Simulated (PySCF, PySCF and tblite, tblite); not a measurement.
# C₅H₅FO₃: conformers and averaged spectra, part 2 of 3

PySCF and tblite. Atoms count from 0.

### Step 6. Single-point energy, conformer 2: PBE0/def2-SVP

What the job is given:

```
{"job": {"xc": "PBE0", "basis": "def2-SVP", "kind": "sp"}, "charge": 0, "multiplicity": 1}
O      1.186824     0.217627     1.729117
C      1.915831     0.027917     0.804974
O      1.585460    -0.172216    -0.463540
C      0.205904    -0.115369    -0.859227
C     -0.680747    -1.201212    -0.214864
O     -1.726077    -0.544408     0.500840
C     -1.572354     0.789984     0.350804
C     -0.529097     1.117974    -0.403327
F     -0.129467     2.344897    -0.761996
H      3.016867    -0.017866     0.873428
H      0.267389    -0.195965    -1.949132
H     -0.108195    -1.810666     0.489542
H     -1.138773    -1.853565    -0.962474
H     -2.294244     1.412395     0.843689
```

Output:

```text
coarse grid: 12880 points
cycle   1  E = -517.7744140727  dE =  1.760e+00  |g| = 1.018e+00  |ddm| = 4.222e+00
cycle   2  E = -517.3230944160  dE =  4.513e-01  |g| = 1.829e+00  |ddm| = 2.275e+00
cycle   3  E = -517.9513980991  dE = -6.283e-01  |g| = 2.979e-01  |ddm| = 1.634e+00
cycle   4  E = -517.9669522213  dE = -1.555e-02  |g| = 1.088e-01  |ddm| = 3.393e-01
cycle   5  E = -517.9691148859  dE = -2.163e-03  |g| = 1.435e-02  |ddm| = 8.407e-02
cycle   6  E = -517.9691543173  dE = -3.943e-05  |g| = 6.979e-03  |ddm| = 2.085e-02
cycle   7  E = -517.9691630398  dE = -8.723e-06  |g| = 2.375e-03  |ddm| = 7.968e-03
final grid: 128128 points
cycle   8  E = -518.0598350673  dE = -1.352e-05  |g| = 1.591e-02  |ddm| = 3.347e-02
cycle   9  E = -518.0597452397  dE =  8.983e-05  |g| = 2.669e-02  |ddm| = 3.216e-02
cycle  10  E = -518.0598820588  dE = -1.368e-04  |g| = 2.652e-03  |ddm| = 2.184e-02
cycle  11  E = -518.0598836349  dE = -1.576e-06  |g| = 3.766e-04  |ddm| = 2.751e-03
cycle  12  E = -518.0598836547  dE = -1.979e-08  |g| = 1.956e-04  |ddm| = 4.566e-04
cycle  13  E = -518.0598836620  dE = -7.373e-09  |g| = 6.307e-05  |ddm| = 2.010e-04
cycle  14  E = -518.0598836628  dE = -7.512e-10  |g| = 1.681e-05  |ddm| = 6.636e-05
converged SCF energy = -518.0598836628
```

It took 14 s on 1 thread of Arm Neoverse N1, shared host; peak memory 0.59 GiB.

Key values: HOMO -6.37 eV, LUMO 0.15 eV; dipole 2.28 D.

### Step 7. Couplings, conformer 1: B3LYP/pcJ-1+6-31G*

What the job is given:

```
{"job": {"xc": "B3LYP", "basis": {"default": "6-31G*", "H": "pcJ-1", "F": "pcJ-1"}, "nuclei": ["H", "F", "P", "Si", "B"], "kind": "j"}, "charge": 0, "multiplicity": 1}
O      2.707897     0.258961    -1.139128
C      2.451297     0.050244     0.007698
O      1.247255    -0.014060     0.553204
C      0.117306     0.219372    -0.305697
C     -0.672649    -1.078069    -0.561959
O     -1.937044    -0.952240     0.090770
C     -2.020030     0.290904     0.618206
C     -0.928487     1.021806     0.417310
F     -0.712773     2.285495     0.798864
H      3.199294    -0.124766     0.797897
H      0.491008     0.690757    -1.222006
H     -0.150922    -1.941802    -0.141897
H     -0.853002    -1.245292    -1.626750
H     -2.939827     0.538218     1.113003
```

Output:

```text
coarse grid: 12880 points
cycle   1  E = -518.8456916525  dE =  1.780e+00  |g| = 1.084e+00  |ddm| = 3.748e+00
cycle   2  E = -518.2602481518  dE =  5.854e-01  |g| = 2.041e+00  |ddm| = 2.198e+00
cycle   3  E = -519.0353056461  dE = -7.751e-01  |g| = 3.583e-01  |ddm| = 1.676e+00
cycle   4  E = -519.0581700918  dE = -2.286e-02  |g| = 1.291e-01  |ddm| = 3.526e-01
cycle   5  E = -519.0611125253  dE = -2.942e-03  |g| = 2.298e-02  |ddm| = 9.170e-02
cycle   6  E = -519.0612168729  dE = -1.043e-04  |g| = 9.634e-03  |ddm| = 2.576e-02
cycle   7  E = -519.0612310686  dE = -1.420e-05  |g| = 3.990e-03  |ddm| = 9.519e-03
cycle   8  E = -519.0612345729  dE = -3.504e-06  |g| = 6.689e-04  |ddm| = 3.770e-03
final grid: 128128 points
cycle   9  E = -519.0035790634  dE = -6.571e-05  |g| = 6.559e-03  |ddm| = 2.175e-02
cycle  10  E = -519.0035697830  dE =  9.280e-06  |g| = 9.931e-03  |ddm| = 1.167e-02
cycle  11  E = -519.0035876074  dE = -1.782e-05  |g| = 1.062e-03  |ddm| = 7.079e-03
cycle  12  E = -519.0035877859  dE = -1.785e-07  |g| = 4.420e-04  |ddm| = 1.023e-03
cycle  13  E = -519.0035878144  dE = -2.849e-08  |g| = 2.120e-04  |ddm| = 4.262e-04
cycle  14  E = -519.0035878228  dE = -8.458e-09  |g| = 3.735e-05  |ddm| = 1.659e-04
cycle  15  E = -519.0035878231  dE = -2.547e-10  |g| = 1.409e-05  |ddm| = 3.936e-05
converged SCF energy = -519.0035878231

Indirect spin-spin couplings (Hz)
  i      j    bonds     total        FC       PSO       DSO        SD
  8 F    9 H    5     -0.740    -0.592     0.576    -0.647    -0.077
  8 F   10 H    3     -1.373    -2.383     1.261    -0.099    -0.152
  8 F   11 H    4      0.991     2.180     0.470    -1.484    -0.175
  8 F   12 H    4     -0.802     0.229     0.452    -1.318    -0.167
  8 F   13 H    3     -5.508    -4.072    -0.576    -0.604    -0.257
  9 H   10 H    4     -2.294    -1.509     1.256    -2.041         -
  9 H   11 H    5      1.124     1.267     0.290    -0.433         -
  9 H   12 H    5      0.693     1.103     0.876    -1.286         -
  9 H   13 H    6     -0.662    -0.324     0.721    -1.058         -
 10 H   11 H    3      3.569     4.041     1.055    -1.527         -
 10 H   12 H    3     11.244    10.865    -0.565     0.945         -
 10 H   13 H    4     -2.209    -1.546     1.214    -1.877         -
 11 H   12 H    2    -13.468   -13.136     1.597    -1.929         -
 11 H   13 H    4     -0.793    -0.101     1.369    -2.061         -
 12 H   13 H    4     -1.128    -0.440     1.325    -2.013         -
```

Run time: 45 s. Hardware: 1 thread of Arm Neoverse N1, shared host; peak memory 0.84 GiB.

This run: HOMO -6.24 eV, LUMO -0.02 eV; dipole 1.62 D.

### Step 8. Couplings, conformer 2: B3LYP/pcJ-1+6-31G*

What the job is given:

```
{"job": {"xc": "B3LYP", "basis": {"default": "6-31G*", "H": "pcJ-1", "F": "pcJ-1"}, "nuclei": ["H", "F", "P", "Si", "B"], "kind": "j"}, "charge": 0, "multiplicity": 1}
O      1.186824     0.217627     1.729117
C      1.915831     0.027917     0.804974
O      1.585460    -0.172216    -0.463540
C      0.205904    -0.115369    -0.859227
C     -0.680747    -1.201212    -0.214864
O     -1.726077    -0.544408     0.500840
C     -1.572354     0.789984     0.350804
C     -0.529097     1.117974    -0.403327
F     -0.129467     2.344897    -0.761996
H      3.016867    -0.017866     0.873428
H      0.267389    -0.195965    -1.949132
H     -0.108195    -1.810666     0.489542
H     -1.138773    -1.853565    -0.962474
H     -2.294244     1.412395     0.843689
```

Output:

```text
coarse grid: 12880 points
cycle   1  E = -518.8355930653  dE =  1.790e+00  |g| = 1.090e+00  |ddm| = 3.764e+00
cycle   2  E = -518.2168037270  dE =  6.188e-01  |g| = 2.081e+00  |ddm| = 2.238e+00
cycle   3  E = -519.0279850023  dE = -8.112e-01  |g| = 3.659e-01  |ddm| = 1.721e+00
cycle   4  E = -519.0517402140  dE = -2.376e-02  |g| = 1.323e-01  |ddm| = 3.673e-01
cycle   5  E = -519.0548678738  dE = -3.128e-03  |g| = 2.288e-02  |ddm| = 9.727e-02
cycle   6  E = -519.0549766214  dE = -1.087e-04  |g| = 8.913e-03  |ddm| = 2.576e-02
cycle   7  E = -519.0549894238  dE = -1.280e-05  |g| = 3.672e-03  |ddm| = 8.864e-03
cycle   8  E = -519.0549922841  dE = -2.860e-06  |g| = 7.474e-04  |ddm| = 3.548e-03
final grid: 128128 points
cycle   9  E = -518.9975566073  dE = -6.754e-05  |g| = 7.496e-03  |ddm| = 2.358e-02
cycle  10  E = -518.9975409419  dE =  1.567e-05  |g| = 1.210e-02  |ddm| = 1.337e-02
cycle  11  E = -518.9975675583  dE = -2.662e-05  |g| = 1.506e-03  |ddm| = 8.318e-03
cycle  12  E = -518.9975679523  dE = -3.940e-07  |g| = 6.319e-04  |ddm| = 1.505e-03
cycle  13  E = -518.9975680219  dE = -6.953e-08  |g| = 1.805e-04  |ddm| = 5.519e-04
cycle  14  E = -518.9975680278  dE = -5.952e-09  |g| = 3.494e-05  |ddm| = 1.522e-04
cycle  15  E = -518.9975680280  dE = -2.049e-10  |g| = 1.728e-05  |ddm| = 4.032e-05
converged SCF energy = -518.9975680280

Indirect spin-spin couplings (Hz)
  i      j    bonds     total        FC       PSO       DSO        SD
  8 F    9 H    5     -0.581    -0.414     0.738    -0.763    -0.142
  8 F   10 H    3     -2.256    -3.361     1.445    -0.192    -0.149
  8 F   11 H    4      0.896     2.034     0.523    -1.477    -0.184
  8 F   12 H    4     -0.627     0.451     0.430    -1.349    -0.158
  8 F   13 H    3     -5.384    -4.085    -0.516    -0.543    -0.239
  9 H   10 H    4     -0.266     0.249     1.298    -1.812         -
  9 H   11 H    5      1.101     1.360     0.379    -0.637         -
  9 H   12 H    5      0.529     0.987     0.987    -1.445         -
  9 H   13 H    6     -0.772    -0.312     0.905    -1.366         -
 10 H   11 H    3      5.019     5.575     1.163    -1.719         -
 10 H   12 H    3     11.939    11.611    -0.451     0.780         -
 10 H   13 H    4     -2.518    -1.840     1.237    -1.916         -
 11 H   12 H    2    -13.558   -13.274     1.530    -1.813         -
 11 H   13 H    4     -0.729    -0.055     1.312    -1.987         -
 12 H   13 H    4     -1.062    -0.367     1.346    -2.042         -
```

Wall time 45 s (1 thread of Arm Neoverse N1, shared host); peak memory 0.87 GiB.

In short: HOMO -5.99 eV, LUMO 0.08 eV; dipole 2.31 D.

### Step 9. Averages: properties at B97-2/pcSseg-1

What the job is given:

```
{"job": {"study": "conf", "smiles": "O=CO[C@H]1COC=C1F", "search": {"seed": 2520, "n_embed": 90, "ff_keep": 18, "window": 3.0, "nmax": 6, "temps": [250, 273.15, 298.15, 323.15, 373.15], "t_ref": 298.15, "order": 0.002}, "level": {"nmr": {"xc": "B97-2", "basis": "pcSseg-1"}, "sp": {"xc": "PBE0", "basis": "def2-SVP"}, "j": {"xc": "B3LYP", "basis": {"default": "6-31G*", "H": "pcJ-1", "F": "pcJ-1"}, "nuclei": ["H", "F", "P", "Si", "B"]}}, "kind": "conf"}, "charge": 0, "multiplicity": 1}
O      2.707897     0.258961    -1.139128
C      2.451297     0.050244     0.007698
O      1.247255    -0.014060     0.553204
C      0.117306     0.219372    -0.305697
C     -0.672649    -1.078069    -0.561959
O     -1.937044    -0.952240     0.090770
C     -2.020030     0.290904     0.618206
C     -0.928487     1.021806     0.417310
F     -0.712773     2.285495     0.798864
H      3.199294    -0.124766     0.797897
H      0.491008     0.690757    -1.222006
H     -0.150922    -1.941802    -0.141897
H     -0.853002    -1.245292    -1.626750
H     -2.939827     0.538218     1.113003
```

Output:

```text
conformer  sym    E(xTB)   E(DFT)   G(298.15 K)  weight  dipole/D
    1     C1      0.000    0.000    0.000   0.9937    1.459
    2     C1      1.034    2.552    3.001   0.0063    2.281

mean shielding (ppm) by class
class atoms           250 K   273.15 K   298.15 K   323.15 K   373.15 K
  0 O  0            -88.233    -88.282     -88.35    -88.433    -88.637
  1 C  1             24.549     24.549     24.549      24.55      24.55
  2 O  2             90.396     90.426     90.467     90.518     90.642
  3 C  3            113.436    113.423    113.407    113.387    113.336
  4 C  4            109.056    109.059    109.064    109.069    109.082
  5 O  5            253.837    253.823    253.803     253.78    253.721
  6 C  6             47.117     47.115     47.111     47.107     47.097
  7 C  7             34.066     34.068     34.072     34.076     34.085
  8 F  8            368.654    368.658    368.664    368.672     368.69
  9 H  9              23.66      23.66     23.661     23.661     23.661
 10 H  10            24.892     24.894     24.896       24.9     24.908
 11 H  11            27.469     27.468     27.467     27.466     27.464
 12 H  12            27.137     27.138     27.138     27.138     27.138
 13 H  13             25.08      25.08      25.08      25.08      25.08
```

The search (ETKDG and KDG, MMFF94s, GFN2-xTB) embedded 90 structures, kept 3 distinct ones after the force field and 2 after xTB; 2 were carried on (window 3.0 kcal/mol at the search's own energies). Energies: PBE0/def2-SVP with D3(BJ).

Conformer by conformer (298 K):

```csv
no.,group,mirror pair,ΔE xTB,ΔE DFT,ΔG,weight (%),μ (D),O0–C1–O2–C3 (°),C1–O2–C3–C4 (°),"A, B, C (GHz)"
1,C1,no,0.00,0.00,0.00,99.4,1.46,-2,109,"2.81, 1.24, 0.94"
2,C1,no,1.03,2.55,3.00,0.6,2.28,3,-64,"2.18, 1.72, 1.36"
```

Energies in kcal/mol. ΔG holds xTB vibrations and rotation, symmetry numbers and mirror pairs.

Weights (%) by temperature:

```csv
no.,250 K,273 K,298 K,323 K,373 K
1,99.7,99.6,99.4,99.1,98.5
2,0.3,0.4,0.6,0.9,1.5
```

How the weights hang on the way they are made:

```csv
scheme,1,2,mean μ (D)
DFT free energy,99,1,1.46
"DFT energy, symmetry counted",99,1,1.47
DFT energy alone,99,1,1.47
"xTB energy, symmetry counted",85,15,1.58
xTB free energy,92,8,1.52
lowest conformer only,100,0,1.46
equal weights,50,50,1.87
conformers found from three starts alone,100,0,1.46
```

Shifts against references run at the same level ($^{19}$F CFCl3 171.8, $^{1}$H TMS 31.82, $^{13}$C TMS 186.2, $^{17}$O H2O 333.2 ppm of shielding), by class of atoms, at 298 K:

```csv
atoms,environment,no. 1,no. 2,average
C1,ester carbonyl carbon,161.6,161.6,161.6
C7,β carbon of an enol-ether or enamine type C=C,152.1,150.6,152.1
C6,alkene carbon bearing oxygen,139.1,140.8,139.1
C4,sp3 CH2 bonded to O,77.1,75.0,77.1
C3,allylic sp3 CH bonded to O,72.7,80.8,72.8
H9,hydrogen on an ester carbonyl carbon,8.16,8.10,8.16
H10,hydrogen on an allylic sp3 CH bonded to O,6.93,5.60,6.93
H13,hydrogen on an alkene carbon bearing oxygen,6.74,6.73,6.74
H12,hydrogen on an sp3 CH2 bonded to O,4.68,4.62,4.68
H11,hydrogen on an sp3 CH2 bonded to O,4.35,4.75,4.36
O0,ester carbonyl oxygen,421.3,454.2,421.5
O2,ester alkoxy oxygen,242.8,222.8,242.7
O5,ether oxygen,79.3,88.7,79.4
F8,vinylic fluorine,-196.8,-199.7,-196.8
```

Couplings (Hz, B3LYP/pcJ-1+6-31G*; one pair named for each class), from conformers that hold 100 % of the weight:

```csv
pair,bonds,no. 1,no. 2,average
H11–H12,2,-13.5,-13.6,-13.5
H10–H12,3,11.2,11.9,11.2
F8–H13,3,-5.5,-5.4,-5.5
H10–H11,3,3.6,5.0,3.6
F8–H10,3,-1.4,-2.3,-1.4
H9–H10,4,-2.3,-0.3,-2.3
H10–H13,4,-2.2,-2.5,-2.2
H12–H13,4,-1.1,-1.1,-1.1
F8–H11,4,1.0,0.9,1.0
F8–H12,4,-0.8,-0.6,-0.8
H11–H13,4,-0.8,-0.7,-0.8
```

Effective distances for nuclear Overhauser effects, ⟨r⁻⁶⟩^(−1/6) over all pairs of two classes (Å): H11···H12 1.78; H10···H12 2.39; H10···H11 2.92; H9···H10 3.48; H12···H13 3.88; H9···H11 3.92; H11···H13 3.94.

[end of part 2 of 3]
